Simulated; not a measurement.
# 4 H2O + 1 CH3CN in a periodic box: molecular dynamics, part 3 of 3

The plan is to see how the packed molecules move, order and perhaps react. The start is relaxed first. Runs: 300 steps of 0.5 fs under a Langevin thermostat at 700 K; 400 steps of 0.5 fs under a Nosé-Hoover thermostat at 700 K. The molecules were packed at random to 1.134 g/cm³.

DFT PBE+D3(BJ), plane waves, PAW, scalar-relativistic, no spin polarisation. Earlier steps stand in the parts before.

## 11. Frames from the trajectory

Extended XYZ, with forces in eV/Å:

```xyz
18
Lattice="5.491 0.000 0.000 0.000 5.491 0.000 0.000 0.000 5.491" Properties=species:S:1:pos:R:3:forces:R:3 pbc="T T T" time_fs=33.5 T=669 dE=0.0789
O     1.807    4.310    1.828    0.973    2.309   -0.969
H     2.498    4.661    1.168   -1.234   -1.002    0.988
H     1.099    5.030    1.741    0.778   -1.308    0.539
O     1.179    0.658    4.704    1.658    0.677    0.001
H     1.082    0.385    5.619    0.054    0.013    0.212
H     0.315    0.486    4.372   -1.518   -0.478   -1.045
O     4.166    0.005    2.868    1.832    1.521   -0.523
H     3.268   -0.161    2.643   -1.891   -0.602    0.185
H     4.390    0.709    2.198    0.328   -0.601    0.962
O     0.808    1.783    1.694   -1.278   -0.533   -0.546
H     1.079    2.675    1.881    1.275    1.229    1.419
H     0.325    2.137    0.929   -0.361   -0.861   -0.696
C     3.127    2.989    4.695   -1.800    1.627   -1.010
C     4.212    3.667    5.340   -2.772   -2.049   -1.330
N     5.136    4.215    5.729    1.629    1.151    1.044
H     3.197    3.255    3.617   -0.073    0.064    0.392
H     3.033    1.935    4.685    0.731   -1.622    0.476
H     2.009    3.210    4.992    1.670    0.465   -0.098
18
Lattice="5.491 0.000 0.000 0.000 5.491 0.000 0.000 0.000 5.491" Properties=species:S:1:pos:R:3:forces:R:3 pbc="T T T" time_fs=66.5 T=699 dE=0.0718
O     1.926    4.339    1.960    2.725    0.258   -0.793
H     1.795    4.227    1.004   -0.417    0.034    0.292
H     1.107    4.195    2.383   -2.223   -0.063    0.381
O     1.182    0.771    4.521   -1.353   -2.504    0.060
H     1.080    0.396    5.440    0.092    0.494   -0.781
H     0.586    0.075    4.022    1.206    1.844    1.129
O     4.382   -0.112    3.021   -1.881   -0.709   -0.194
H     3.467   -0.109    2.578    1.567   -0.071    0.654
H     4.809    0.723    2.855    0.300    1.069   -0.753
O     0.763    1.765    1.847   -0.484   -0.040   -0.271
H     1.511    2.258    2.282   -0.868   -0.294   -1.343
H     0.563    1.993    0.891    0.867    0.351    1.556
C     3.059    3.001    4.407    1.644    4.050    0.469
C     4.099    3.700    5.196   -2.418   -1.742   -2.018
N     4.866    4.299    5.787    2.204    1.049    1.417
H     3.421    3.085    3.375   -0.403    0.145   -0.169
H     3.096    2.018    4.691   -0.796   -2.760    0.793
H     2.137    3.645    4.596    0.239   -1.111   -0.428
18
Lattice="5.491 0.000 0.000 0.000 5.491 0.000 0.000 0.000 5.491" Properties=species:S:1:pos:R:3:forces:R:3 pbc="T T T" time_fs=100.0 T=807 dE=-0.0703
O     1.985    4.297    2.049    0.212    1.508    2.238
H     1.858    4.599    1.166   -0.380    0.342   -1.683
H     2.005    5.173    2.575   -0.072   -1.685   -0.727
O     1.217    0.680    4.484    4.606    0.847    3.184
H     1.287    1.002    5.470   -1.446   -0.642   -2.726
H     0.418    0.578    4.021   -3.272   -0.515   -0.153
O     4.582    0.073    3.060    0.324    1.037   -0.847
H     4.108   -0.749    3.047   -0.450   -0.789   -0.292
H     4.873    0.242    2.119   -0.291   -0.142    0.965
O     0.503    1.778    1.876    1.248   -1.204   -0.098
H     1.110    1.772    2.648   -0.256    0.042   -0.200
H     0.111    2.634    1.919   -0.481    1.652   -0.371
C     3.133    3.010    4.216   -0.769    0.375   -0.321
C     4.018    3.729    5.045    2.126    0.939    2.715
N     4.769    4.111    5.880   -1.482   -0.572   -1.783
H     3.498    2.909    3.184   -0.083   -0.030   -0.071
H     3.115    2.037    4.664   -0.173   -1.048    0.031
H     2.089    3.424    4.199    0.638   -0.114    0.141
18
Lattice="5.491 0.000 0.000 0.000 5.491 0.000 0.000 0.000 5.491" Properties=species:S:1:pos:R:3:forces:R:3 pbc="T T T" time_fs=133.5 T=793 dE=0.0901
O     1.963    4.462    1.977   -0.693    1.131   -0.647
H     1.420    5.105    1.433    0.631   -0.965    0.401
H     2.667    5.055    2.341    0.014   -0.493    0.024
O     1.352    0.584    4.637   -1.171   -4.305   -1.871
H     0.789    1.050    5.189   -1.560    2.764    2.504
H     0.595   -0.194    4.592    2.581    1.749   -0.441
O     4.433    0.142    2.998   -0.530    0.896   -0.387
H     4.937   -0.595    2.644    0.313   -0.828   -0.291
H     4.649    0.816    2.302   -0.332   -0.363    0.521
O     0.339    2.043    1.728    2.491    0.754    1.171
H     0.566    1.840    2.668   -0.423   -0.551   -0.080
H     1.158    2.645    1.634   -1.466   -0.249   -0.634
C     3.226    2.910    4.240   -2.399   -1.508   -1.476
C     4.089    3.366    5.203    2.247    3.380    2.310
N     4.784    4.032    5.904   -1.195   -1.601   -1.625
H     3.529    3.064    3.208    0.492    0.506   -0.389
H     3.013    1.856    4.255    0.518   -1.255    0.407
H     2.150    3.204    4.280    0.484    0.938    0.504
18
Lattice="5.491 0.000 0.000 0.000 5.491 0.000 0.000 0.000 5.491" Properties=species:S:1:pos:R:3:forces:R:3 pbc="T T T" time_fs=166.5 T=783 dE=0.2938
O     1.824    4.671    1.753   -0.334   -0.491    1.997
H     1.928    4.652    0.794    0.691    0.435    0.029
H     2.629    4.598    2.357   -0.555    0.559   -1.868
O     1.387    0.528    4.935    4.377    5.363    4.074
H     0.976    1.298    5.494    0.258   -2.140   -1.022
H     0.849    0.016    4.478   -4.853   -3.237   -3.183
O     4.081   -0.018    2.823    1.920   -1.837   -1.609
H     4.720   -0.054    2.011   -1.278    0.076    1.683
H     3.967    0.896    3.009   -0.062    1.509    0.124
O     0.579    2.225    1.802   -0.737   -4.322   -0.526
H     1.309    1.819    2.289    0.097    0.562    0.245
H     0.491    3.142    1.807    0.776    2.923    0.336
C     3.238    2.681    4.358    1.016   -0.561    1.461
C     4.161    3.430    5.171   -1.410   -0.300   -1.738
N     4.913    3.981    5.837    0.977    1.169    1.024
H     3.559    2.715    3.301   -0.372    0.353   -0.008
H     3.494    1.648    4.766   -1.116    0.474   -0.553
H     2.188    3.017    4.590    0.605   -0.535   -0.468
18
Lattice="5.491 0.000 0.000 0.000 5.491 0.000 0.000 0.000 5.491" Properties=species:S:1:pos:R:3:forces:R:3 pbc="T T T" time_fs=200.0 T=912 dE=0.1862
O     1.672    4.671    1.654   -1.055   -1.592    0.240
H     1.617    5.022    0.756   -0.405   -0.070   -1.008
H     2.520    4.994    1.883    1.857    0.739    1.236
O     1.347    0.649    5.041   -3.910   -1.262    0.209
H     1.105    1.099    5.922    0.320    0.174   -0.868
H     0.372    0.068    4.932    3.204    1.562    0.464
O     3.960   -0.135    2.664   -0.762    1.552    1.870
H     4.499   -0.628    2.079    1.633   -0.981   -1.467
H     4.538    0.551    3.052   -0.196   -0.334   -0.379
O     0.826    2.094    2.022    1.843    1.725    0.534
H     1.345    1.602    2.677   -0.401   -0.951    0.327
H     1.463    2.926    2.051   -2.065   -0.717   -0.855
C     3.250    2.575    4.468    2.676    0.256    2.937
C     4.225    3.488    5.051   -2.337   -0.642   -1.686
N     4.865    4.233    5.635    1.508    1.503    1.080
H     3.528    2.509    3.419   -0.492   -0.525   -0.358
H     3.672    1.729    5.192   -1.591    0.120   -1.802
H     2.255    2.961    4.782    0.172   -0.560   -0.475
```

On run 2: Against a set 700 K the second half averages 793 K with a spread of 104 K (in equilibrium 18 atoms would scatter by about 139 K, over a far longer run). The conserved energy strays from its start by at most 0.54 meV/atom, 0.6 % of the mean kinetic energy, which is good for a step of 0.5 fs. Over the second half H atoms stand 1.1 Å (root mean square) from where they began, and the farthest move is 2.1 Å.

## 12. Summary of results

The summary covers parts 1 to 3.

| quantity | value |
| --- | --- |
| relaxation of the start | 13 moves, 3.301 eV lower |
| run 1: length | 300 steps of 0.5 fs |
| run 1: temperature, first and last step | 661 and 582 K |
| run 1: temperature, second half | mean 670 K, from 463 to 844 K |
| run 1: potential energy, second half | +67 meV/atom from this run's first step |
| run 1: mean square displacement, second half | H 1.3, N 0.596, C 0.164, O 0.131 Å² |
| run 2: length | 400 steps of 0.5 fs |
| run 2: temperature, first and last step | 700 and 912 K |
| run 2: temperature, second half | mean 793 K, from 575 to 1041 K |
| run 2: potential energy, second half | +10 meV/atom from this run's first step |
| run 2: largest change of the conserved energy | 0.54 meV/atom |
| run 2: mean square displacement, second half | H 1.1, C 0.149, O 0.143, N 0.127 Å² |

Mean temperatures of the second halves: 670 K, 793 K. In the last run: over the second half H atoms stand 1.1 Å (root mean square) from where they began, and the farthest move is 2.1 Å. A run of 200 fs with 18 atoms shows the motion but fixes no equilibrium value. The nuclei move classically, without zero-point motion, which matters most for hydrogen. Accuracy level and mesh were kept low to afford the steps.

Wall time of the runs with 18 atoms in the input: PBE-D3(BJ) relaxation, 18 s; PBE-D3(BJ) dynamics run (2 runs), 3.5 to 4.2 min each. They ran on one thread (processor not recorded). Launch command: `dft run input.yaml --threads 1 --pin off --max-ram 3072MiB --backend cpu --events-out ev --progress --plain --runs-dir out`. This isn't a like-for-like benchmark. The program was a development build.
